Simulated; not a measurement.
# InTe3Mo: one candidate of a structure search, part 3 of 3

Where does this trial cell of InTe3Mo go when cell and atoms are let free?

DFT PBE, scalar-relativistic, plane waves, PAW. Earlier steps stand in the parts before.

### 5 Final relaxation

The end of the coarse run is made exact in the group found at a tolerance of 0.06 Å and reduced to its primitive cell.

The input, input.yaml:

```yaml
crystal:
  lattice:
    - [5.3800841038, 0.0, 0.0]
    - [0.0, 5.3800841038, 0.0]
    - [0.0, 0.0, 5.3800841038]
  atoms:
    - { symbol: In, position: [0.0, 0.0, 0.0] }
    - { symbol: Te, position: [0.0, 0.5, 0.5] }
    - { symbol: Te, position: [0.5, 0.0, 0.5] }
    - { symbol: Te, position: [0.5, 0.5, 0.0] }
    - { symbol: Mo, position: [0.5, 0.5, 0.5], spin: 0.81 }
basis:
  ecutwfc: 420
kpoints:
  mp_grid: { grid: [8, 8, 8] }
hamiltonian:
  xc: pbe
scf:
  occupations: { method: gaussian, width: 0.1 }
output:
  forces: true
  stress: true
  eigenvalues: true
  populations: true
  write_density: true
  write_potential: true
  elf: true
  volumetric_format: npy
magnetization:
  spin_polarized: true
relax:
  adjacent_minimum: "off"
  f_tol: 0.01
  max_steps: 80
  cell: { stress_tol: 0.05 }
```

Launch:

```console
$ dft run input.yaml --threads 1 --pin off --max-ram 2560MiB --backend cpu --events-out ev --progress --plain --runs-dir out
```

Log:

```text
Warning: RAYON_NUM_THREADS=1 ignored (pool sized by the plan → 1); use --threads N
Engine: dft, aarch64-unknown-linux-gnu
Pseudopotentials: kind: paw
Pseudopotential: In, paw, valence charge 13, recommended cutoff 420 eV (normal), In.paw
Pseudopotential: Te, paw, valence charge 16, recommended cutoff 420 eV (normal), Te.paw
Pseudopotential: Mo, paw, valence charge 14, recommended cutoff 420 eV (normal), Mo.paw
Functional definition: PBE
  parameter kappa = 0.804
  parameter beta = 0.06672455060314922
  exchange = pbe_x(kappa = kappa, mu = beta*pi^2/3)
  correlation = pbe_c(beta = beta)
Crystal: 5 atoms, lattice volume = 155.728 Å³
Basis set: ecut = 420 eV, 2969 PW (Γ), exchange–correlation on 72×72×72 points (8 copies of the dense FFT grid, shifted against one another)
Bands: 46, of which v1, the nominal top of the filled ones, is band 38 counted from 1 (37 counted from 0)
Symmetry: 48 space group operations
Space group: Pm-3m (ITA 221), of the structure as read, at distance tolerance 5.4e-5 Å
Magnetic group: BNS 221.92 (UNI 1594), of the structure as read, at distance tolerance 5.4e-5 Å
k-points: 35 of 512
Non-local potential: In, projectors of the file, l = 0: 2, l = 1: 2, l = 2: 2, l = 3: 2
Non-local potential: Te, projectors of the file, l = 0: 2, l = 1: 2, l = 2: 2, l = 3: 2
Non-local potential: Mo, projectors of the file, l = 0: 3, l = 1: 2, l = 2: 2, l = 3: 1
PAW form: soft (Blöchl's): semilocal exchange-correlation on the pseudo side does not see the compensation charge
PAW one-centre angular grid: In, 590 points (default); XC on 64 Gauss nodes
PAW one-centre angular grid: Te, 590 points (default); XC on 64 Gauss nodes
PAW one-centre angular grid: Mo, 590 points (default); XC on 64 Gauss nodes
Initial density: superposition of atomic densities (chi_scale 0.1, normalization cell)
Starting moments: Σ|m| = 0.81 μB on 1 of 5 sites
Initial wavefunctions: pseudopotential atomic-orbital guess
Functional: x = pbe(κ = 0.804, μ = 0.2195149727645171), c = pbe(β = 0.06672455060314922)
SCF iter   1: F=—  HF=-31493.154829 eV  |F-HF|=—  |Δ(HF+E_count)|=         —  Δρ=1.74e-2 (↑1.74e-2 ↓1.55e-2)  dr2=2.67e0  dr2_m=8.16e-3  M=0.647 μB ∫|m|=0.709 μB  β_m=0.30  ethr=3.10e-3  ⟨swp⟩=7.3  Hψ=12625  notcnv=0  defer=6
Mixer restart at iter 1: flushing history
preconditioner: auto → Kerker (q_TF=auto, 2.415 Å⁻¹)  [metal: Δε(μ)=0.001 eV  Ē_g=9.635 eV  σ=0.100 eV  W_gap=0.01  n_scr=32 (ndim 8)  ℏωp=18.1 eV  f_vac=0.003  D(μ)=5.06/eV (n_scr^D=32)]
spin=Collinear: Kerker preconditioning applied to the charge; magnetization (m = ρ↑ − ρ↓) channel mixes plain (no charge-response kernel on spin).
SCF iter   2: F=—  HF=-31492.755142 eV  |F-HF|=—  |Δ(HF+E_count)|=   4.00e-1  Δρ=1.12e-2 (↑1.12e-2 ↓1.05e-2)  dr2=1.14e0  dr2_m=3.88e-3  M=0.671 μB ∫|m|=0.727 μB  β_m=0.55  ethr=3.10e-3  ⟨swp⟩=2.0  Hψ=4181  notcnv=0  defer=59
SCF iter   3: F=—  HF=-31492.402325 eV  |F-HF|=—  |Δ(HF+E_count)|=   3.53e-1  Δρ=3.46e-3 (↑3.46e-3 ↓3.44e-3)  dr2=2.42e-1  dr2_m=3.42e-4  M=0.682 μB ∫|m|=0.748 μB  β_m=0.78  ethr=1.52e-3  ⟨swp⟩=3.0  Hψ=5583  notcnv=0  defer=85
SCF iter   4: F=—  HF=-31492.379756 eV  |F-HF|=—  |Δ(HF+E_count)|=         —  Δρ=2.16e-3 (↑2.16e-3 ↓1.94e-3)  dr2=5.34e-2  dr2_m=8.41e-5  M=0.665 μB ∫|m|=0.737 μB  β_m=0.78  ethr=3.23e-4  ⟨swp⟩=2.9  Hψ=5881  notcnv=0  defer=83
Mixer restart at iter 4: flushing history
SCF iter   5: F=—  HF=-31492.378760 eV  |F-HF|=—  |Δ(HF+E_count)|=   9.96e-4  Δρ=8.67e-4 (↑7.52e-4 ↓8.67e-4)  dr2=1.44e-2  dr2_m=5.92e-5  M=0.681 μB ∫|m|=0.751 μB  β_m=0.89  ethr=7.12e-5  ⟨swp⟩=2.0  Hψ=5137  notcnv=0  defer=83
SCF iter   6: F=—  HF=-31492.375958 eV  |F-HF|=—  |Δ(HF+E_count)|=   2.80e-3  Δρ=4.24e-4 (↑3.54e-4 ↓4.24e-4)  dr2=3.23e-3  dr2_m=5.05e-5  M=0.701 μB ∫|m|=0.771 μB  β_m=0.94  ethr=1.91e-5  ⟨swp⟩=2.0  Hψ=3410  notcnv=0  defer=83
SCF iter   7: F=—  HF=-31492.375203 eV  |F-HF|=—  |Δ(HF+E_count)|=   7.55e-4  Δρ=1.63e-4 (↑1.63e-4 ↓1.23e-4)  dr2=1.04e-4  dr2_m=2.11e-5  M=0.721 μB ∫|m|=0.795 μB  β_m=0.97  ethr=4.31e-6  ⟨swp⟩=2.0  Hψ=3958  notcnv=0  defer=83
SCF iter   8: F=—  HF=-31492.375212 eV  |F-HF|=—  |Δ(HF+E_count)|=   8.34e-6  Δρ=8.62e-5 (↑2.44e-5 ↓8.62e-5)  dr2=2.52e-5  dr2_m=3.07e-6  M=0.728 μB ∫|m|=0.804 μB  β_m=0.97  ethr=1.38e-7  ⟨swp⟩=2.3  Hψ=5189  notcnv=0  defer=83
SCF iter   9: F=—  HF=-31492.375287 eV  |F-HF|=—  |Δ(HF+E_count)|=   7.54e-5  Δρ=5.30e-5 (↑3.16e-5 ↓5.30e-5)  dr2=5.09e-6  dr2_m=2.38e-6  M=0.729 μB ∫|m|=0.807 μB  β_m=0.98  ethr=3.35e-8  ⟨swp⟩=2.1  Hψ=4772  notcnv=0  defer=83
SCF iter  10: F=—  HF=-31492.375286 eV  |F-HF|=—  |Δ(HF+E_count)|=   9.16e-7  Δρ=3.98e-5 (↑3.98e-5 ↓2.64e-5)  dr2=1.72e-5  dr2_m=8.04e-8  M=0.733 μB ∫|m|=0.813 μB  β_m=0.98  ethr=6.79e-9  ⟨swp⟩=2.5  Hψ=6215  notcnv=0  defer=83
SCF iter  11: F=—  HF=-31492.375288 eV  |F-HF|=—  |Δ(HF+E_count)|=   1.74e-6  Δρ=1.67e-5 (↑1.67e-5 ↓7.02e-6)  dr2=2.32e-6  dr2_m=4.46e-8  M=0.733 μB ∫|m|=0.812 μB  β_m=0.99  ethr=6.79e-9  ⟨swp⟩=2.0  Hψ=4763  notcnv=0  defer=83
SCF iter  12: F=—  HF=-31492.375288 eV  |F-HF|=—  |Δ(HF+E_count)|=   4.83e-8  Δρ=5.78e-6 (↑4.25e-6 ↓5.78e-6)  dr2=4.14e-7  dr2_m=1.24e-9  M=0.733 μB ∫|m|=0.813 μB  β_m=1.00  ethr=3.09e-9  ⟨swp⟩=2.0  Hψ=4074  notcnv=0  defer=83
SCF iter  13: F=—  HF=-31492.375288 eV  |F-HF|=—  |Δ(HF+E_count)|=   5.35e-8  Δρ=1.97e-6 (↑1.76e-6 ↓1.97e-6)  dr2=5.81e-8  dr2_m=5.57e-11  M=0.733 μB ∫|m|=0.813 μB  β_m=1.00  ethr=5.52e-10  ⟨swp⟩=2.0  Hψ=3758  notcnv=0  defer=83
SCF iter  14: F=-31492.375288 eV  HF=-31492.375288 eV  |F-HF|=1.16e-9  |Δ(HF+E_count)|=   1.15e-9  Δρ=3.80e-7 (↑3.80e-7 ↓2.46e-7)  dr2=1.46e-9  dr2_m=1.30e-11  M=0.733 μB ∫|m|=0.813 μB  ethr=7.75e-11  ⟨swp⟩=13.6  Hψ=20319  notcnv=0
SCF 1 converged in 14 iterations: F = -31492.375288 eV  dr2 = 1.46e-9
relax step   1: F+E_penalty+E_count = -31492.37528787 eV  Δ(F+E_penalty+E_count) = +0.000e0 eV  max|allowed force component| = 1.560e-28 eV/Å  Δτ_max = 0.0000 Å  P = +0.347 GPa  Ω = 155.728 Å³  (14 SCF iters, dr2 threshold 1.00e-7 eV, accepted)
[... 18 lines left out ...]
relax step   2: F+E_penalty+E_count = -31492.37617672 eV  Δ(F+E_penalty+E_count) = -8.889e-4 eV  max|allowed force component| = 4.975e-29 eV/Å  Δτ_max = 0.0000 Å  P = -0.076 GPa  Ω = 157.056 Å³  energy of the carried Pulay correction = -2.245e-4 eV  (9 SCF iters, dr2 threshold 3.02e-7 eV, accepted)
[... 14 lines left out ...]
relax step   3: F+E_penalty+E_count = -31492.37627459 eV  Δ(F+E_penalty+E_count) = -9.787e-5 eV  max|allowed force component| = 3.066e-29 eV/Å  Δτ_max = 0.0000 Å  P = -0.001 GPa  Ω = 156.816 Å³  energy of the carried Pulay correction = -1.841e-4 eV  (9 SCF iters, dr2 threshold 1.45e-8 eV, accepted)
[... 12 lines left out ...]
relax step   4: F+E_penalty+E_count = -31492.37644646 eV  Δ(F+E_penalty+E_count) = -1.719e-4 eV  max|allowed force component| = 1.165e-29 eV/Å  Δτ_max = 0.0000 Å  P = -0.001 GPa  Ω = 156.816 Å³  stress off target by 8.07e-4 GPa  SCF on the basis re-selected at this cell (its energy is not comparable with the rows above)  (6 SCF iters)
basis re-selected at this cell: Δ(F+E_penalty+E_count) = -1.719e-4 eV, ΔP = -0.000 GPa vs the last step (what re-selecting the basis moved, of the pressure what is left beyond the Pulay correction that the steps carried, after the strain that the cell walked since its last selection, with what the two solves' SCF thresholds leave and, on support functions, any second-order correction that the steps lacked; it is no measure of the basis error at this ecutwfc). The dense FFT grid was sized anew with the basis: this SCF ran on 40×40×40 points, the steps before it on 36×36×36, so part of this shift can come from that change (see relax.cell in the input reference). This SCF's stress stands 8.07e-4 GPa from its target on what of the cell is left free (relax.cell.stress_tol is 5.00e-2 GPa) and its largest allowed force component is 1.16e-29 eV/Å (relax.f_tol is 1.00e-2 eV/Å): within both
SCF converged after 6 iterations
Magnetization: 0.7615 μB (37.8807 up, 37.1193 down)
Absolute magnetization: 0.8487 μB (∫|ρ↑−ρ↓|, with the PAW one-centre terms)
Spin contamination: 0.0585 ħ² per cell (⟨S²⟩ above its minimum at these occupations)
Per-site moments (μB) at R_I (Å): [(0.02855734101859956, 1.572915388435807), (-0.006588443312353131, 1.1122191373956314), (-0.006588443312353167, 1.1122191373956314), (-0.006588443312352867, 1.1122191373956314), (0.5785508787580148, 1.1122191373956314)]
Free energy (F): -31492.376446 eV
Harris-Foulkes:  -31492.376446 eV  (|F-HF|=0.00e0)
Internal energy: -31492.350059 eV  (E = F + TS)
E sigma→0 (E₀):  -31492.363253 eV
Entropy (-TS):   -0.026387 eV (-5.277 meV/atom)
Fermi energy:    9.103554 eV
--- Per-component energies (eV) ---
  E_band       = -1029.188543
  E_kinetic    = 1219.694947
  E_local      = -6717.263336  (includes V_loc(G=0)·N_el)
  E_nonlocal   = -419.860665
  E_hartree    = 3553.283897
  E_xc         = -769.683963
  E_vxc        = -637.524402  (∫ρ·V_xc dr)
  E_paw        = -21339.397611  (= ΣΔE_a)
  E_vpaw       = -1580.802435  (= ΣTr[D̂ρ^β])
  E_aug_tail   = -0.000437  (compensation charges beyond the density's cutoff)
  E_ewald      = -7019.122892
  E_smearing   = -0.026387  (= −TS)
  E_closure    = 0.000000  (closes the sum)
  Σ components = -31492.376446   (vs F -31492.376446, Δ=0.00e0)
--- Forces (eV/Å), atoms counted from 1 ---
  atom   1  In    -0.00000000     0.00000000    -0.00000000
  atom   2  Te     0.00000000     0.00000000     0.00000000
  atom   3  Te     0.00000000    -0.00000000    -0.00000000
  atom   4  Te    -0.00000000     0.00000000     0.00000000
  atom   5  Mo     0.00000000     0.00000000     0.00000000
  max |Σ_I F_I| component: 2.04e-29 eV/Å
--- Stress (GPa, compression-positive) ---
       -0.000807      -0.000000      -0.000000
       -0.000000      -0.000807       0.000000
       -0.000000       0.000000      -0.000807
  P = ⅓ Tr σ = -0.0008 GPa (-0.008 kbar)
--- Band table (eV; the first three rows and the last of 70) ---
  k-point 0 ↑: bands = ["-52.5845", "-27.7540", "-27.7531", "-27.7531", "-27.7325", "-27.7325", "-27.7319", "-27.7319", "-27.7319", "-27.7270", "-27.7257", "-27.7257", "-27.7257", "-27.7137", "-27.7137", "-27.7137", "-26.7248", "-26.7248", "-26.7248", "-5.4512", "-5.4512", "-5.4466", "-5.4466", "-5.4466", "-3.1972", "-1.6006", "-1.6006", "5.0471", "5.0471", "5.0471", "5.0695", "7.4751", "7.4751", "7.4751", "7.9862", "7.9862", "7.9862", "8.6459", "8.6459", "8.6459", "9.0357", "9.0357", "12.4847", "13.0488", "13.0488", "13.0488"]
[... 3 lines left out ...]
--- Relaxed structure (3 steps of the walk, 3 accepted, 1 SCFs on fresh bases) ---
  F+E_penalty+E_count = -31492.37644646 eV   max|allowed force component| = 1.165e-29 eV/Å   (the final SCF, on the basis selected at the relaxed cell)
  cell:  # Å, volume = 156.8156 Å³
    - [5.392577635857607, -1.5246945393065614e-34, -2.8888949165808538e-34]
    - [-1.5246945393065614e-34, 5.392577635857607, 0.0]
    - [-2.8888949165808538e-34, 0.0, 5.392577635857607]
  atoms:
    - { symbol: In, position: [-1.333080064745826e-36, 6.898456279713684e-37, 2.7966714657372503e-38] }
    - { symbol: Te, position: [1.5102025906798477e-36, 0.5, 0.5] }
    - { symbol: Te, position: [0.5, -2.4237819359286136e-37, 0.5] }
    - { symbol: Te, position: [0.5, 0.5, 1.2118909676903217e-37] }
    - { symbol: Mo, position: [0.5, 0.5, 0.5] }
--- Löwdin populations: 5 sites ---
  site symbol       q [e]    m [muB]
     0     In     12.9863     0.0735
     1     Te     15.9359    -0.0083
     2     Te     15.9359    -0.0083
     3     Te     15.9359    -0.0083
     4     Mo     14.0066     0.7061
  spilling = 0.002660 (of n_electrons = 75.000000)
```

It took 2.2 min on 1 thread of Arm Neoverse V2, shared host; peak memory 0.69 GiB.

Step by step:

```
step  E - E(step 1) (eV/cell)  largest force component (eV/Å)  pressure (GPa)  volume (Å³)
   1                   0.0000                          0.0000            0.35       155.73
   2                  -0.0009                          0.0000           -0.08       157.06
   3                  -0.0010                          0.0000            0.00       156.82
   4                  -0.0012                          0.0000            0.00       156.82
```

Step 1 is the start. Step 4 repeats the geometry before it on a plane-wave basis chosen anew for that cell, so its energy need not be comparable with the rows above.

|  | before | after | change |
| --- | --- | --- | --- |
| a (Å) | 5.380 | 5.393 | +0.2 % |
| b (Å) | 5.380 | 5.393 | +0.2 % |
| c (Å) | 5.380 | 5.393 | +0.2 % |
| volume (Å³/atom) | 31.15 | 31.36 | +0.7 % |
| shortest distance (Å) | 2.690 | 2.696 | +0.2 % |
| space group (0.01 Å) | Pm-3m | Pm-3m | same |

The run keeps the 48 symmetry operations of the start, so it could not have lowered the symmetry.

Per atom:

| atom | moment in the atom's sphere (μB) | Löwdin electrons |
| --- | --- | --- |
| In1 | 0.03 | 12.99 |
| Te2 | -0.01 | 15.94 |
| Te3 | -0.01 | 15.94 |
| Te4 | -0.01 | 15.94 |
| Mo5 | 0.58 | 14.01 |

The Löwdin counts miss 0.20 of the 75 electrons, which the atomic orbitals do not span, so they are no charges.

Density in a lattice plane of the grid's cell (edges 5.39 and 5.39 Å, at 0.500 of the third edge), which holds Te and Mo.

Ten even steps from ' ' (0.02 e/Å³) to '@' (16.28 e/Å³):
```
                  ..--**##**--..                
                    ..::--::..                  
                                                
                                                
                                                
                                                
                                                
--::..              ..::::::..              ..::
##**--..          ..::------::..          ..--**
@@%%==..          ..----------..          ..==%%
##**--..          ..::------::..          ..--**
--::..              ..::::::..              ..::
                                                
                                                
                                                
                                                
                                                
                    ..::--::..                  
                  ..--**##**--..                
                  ..==%%@@%%==..                
```
Columns run along the first of these edges and rows up along the second, over one cell in 24 and 20 even steps from the bottom left corner. Atoms in the plane (fractional): Te at (0.00, 0.50), Te at (0.50, 0.00), Mo at (0.50, 0.50).

ELF in the same plane.

Ten even steps from '0' (0.01) to '9' (0.73):
```
000136887520002578863100
000124787643234678742100
221112578776667787521112
654322357877777875322345
887643334555555543334678
778875332222222223357887
566787532346664323578766
224677533699999633577642
002577524899899842577520
101477524897579842577410
002577524899899842577520
224677533699999633577642
566787532346664323578766
778875332222222223357887
887643334555555543334678
654322357877777875322345
221112578776667787521112
000124787643234678742100
000136887520002578863100
000137877410101477873100
```
Columns run along the first of these edges and rows up along the second, over one cell in 24 and 20 even steps from the bottom left corner. Atoms in the plane (fractional): Te at (0.00, 0.50), Te at (0.50, 0.00), Mo at (0.50, 0.50).

Both are smooth fields of the valence electrons: close to the nuclei they are not physical.

Spin density (up less down) in a lattice plane of the grid's cell (edges 5.39 and 5.39 Å, at 0.500 of the third edge), which holds Te and Mo.

Ten even steps from '0' (0.00 e/Å³) to '9' (0.16 e/Å³):
```
000000000000000000000000
000000000000000000000000
000000000000000000000000
000000000000000000000000
000000000000000000000000
000000001111111110000000
000000011343234311000000
000000012698689621000000
000000012599999521000000
000000001479997410000000
000000012599999521000000
000000012698689621000000
000000011343234311000000
000000001111111110000000
000000000000000000000000
000000000000000000000000
000000000000000000000000
000000000000000000000000
000000000000000000000000
000000000000000000000000
```
Columns run along the first of these edges and rows up along the second, over one cell in 24 and 20 even steps from the bottom left corner. Atoms in the plane (fractional): Te at (0.00, 0.50), Te at (0.50, 0.00), Mo at (0.50, 0.50).

Maxima of ELF outside the ion cores: 0.67 beside Te, off the lines to its neighbours, 1.3 Å from Te.

### 6 Outcome

This closing draws on all 3 parts. Changes of volume or cell count from the first structure of part 1.

| quantity | value |
| --- | --- |
| symmetry at the end (tolerance 0.05 Å) | space group Pm-3m (No. 221) |
| conventional cell | a = 5.393 Å, b = 5.393 Å, c = 5.393 Å, α = 90.00°, β = 90.00°, γ = 90.00° |
| volume | 31.36 Å³/atom |
| energy over the elements | +0.28 eV/atom |
| gap on the mesh | none (metal) |
| total moment | 0.76 μB/cell |

The symmetry goes from space group P4/mmm (No. 123) to space group Pm-3m (No. 221), and the volume per atom shrinks by 8.3 % from the first guess. The formation energy is positive, so the separate elements lie lower. No finished test with a distortion of lower symmetry is shown, so the end may be a saddle point. Spin-orbit coupling is left out for Te. Other magnetic orders were not searched.
